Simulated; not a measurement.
# Zr3Cu: further runs on the relaxed cell

Program: an electronic-structure code. Level of theory: DFT PBE, scalar-relativistic, plane waves, PAW. These are calculated values, not measurements.

## (1) The system as given

The structure is cubic, space group Pm-3m (No. 221). Conventional cell: a = 4.313 Å, b = 4.313 Å, c = 4.313 Å, α = 90.00°, β = 90.00°, γ = 90.00°. Zr (site symmetry 4/mmm) is surrounded by 8 Zr at 3.05 Å and 4 Cu at 3.05 Å. Cu (site symmetry m-3m) is surrounded by 12 Zr at 3.05 Å.

Coordinates:

```cif
data_structure
_symmetry_space_group_name_H-M 'P 1'
_symmetry_Int_Tables_number 1
_cell_length_a 4.3129
_cell_length_b 4.3129
_cell_length_c 4.3129
_cell_angle_alpha 90.000
_cell_angle_beta 90.000
_cell_angle_gamma 90.000
_cell_volume 80.22
loop_
_atom_site_label
_atom_site_type_symbol
_atom_site_fract_x
_atom_site_fract_y
_atom_site_fract_z
_atom_site_occupancy
Zr1 Zr 0.50000 0.50000 0.00000 1
Zr2 Zr 0.50000 0.00000 0.50000 1
Zr3 Zr 0.00000 0.50000 0.50000 1
Cu1 Cu 0.00000 0.00000 0.00000 1
```

It goes back to a database entry, which need not be the stable form.

It is the result of an earlier relaxation at this level (volume 20.06 Å³/atom; gap on the mesh: none (metal)).

## (2) Relaxing with LDA

File input.yaml:

```yaml
crystal:
  lattice:
    - [4.3128650294, 0.0, 0.0]
    - [0.0, 4.3128650294, 0.0]
    - [0.0, 0.0, 4.3128650294]
  atoms:
    - { symbol: Zr, position: [0.5, 0.5, 0.0] }
    - { symbol: Zr, position: [0.5, 0.0, 0.5] }
    - { symbol: Zr, position: [0.0, 0.5, 0.5] }
    - { symbol: Cu, position: [0.0, 0.0, 0.0] }
basis:
  ecutwfc: 420
kpoints:
  mp_grid: { grid: [10, 10, 10] }
hamiltonian:
  xc: lda
scf:
  occupations: { method: gaussian, width: 0.1 }
output:
  forces: true
  stress: true
  eigenvalues: true
relax:
  adjacent_minimum: "off"
  f_tol: 0.005
  max_steps: 50
  cell: { stress_tol: 0.05 }
```

What time and memory should one allow on 1 thread of an Arm CPU, shared host?

About 37 s, with a peak of 0.42 GiB.
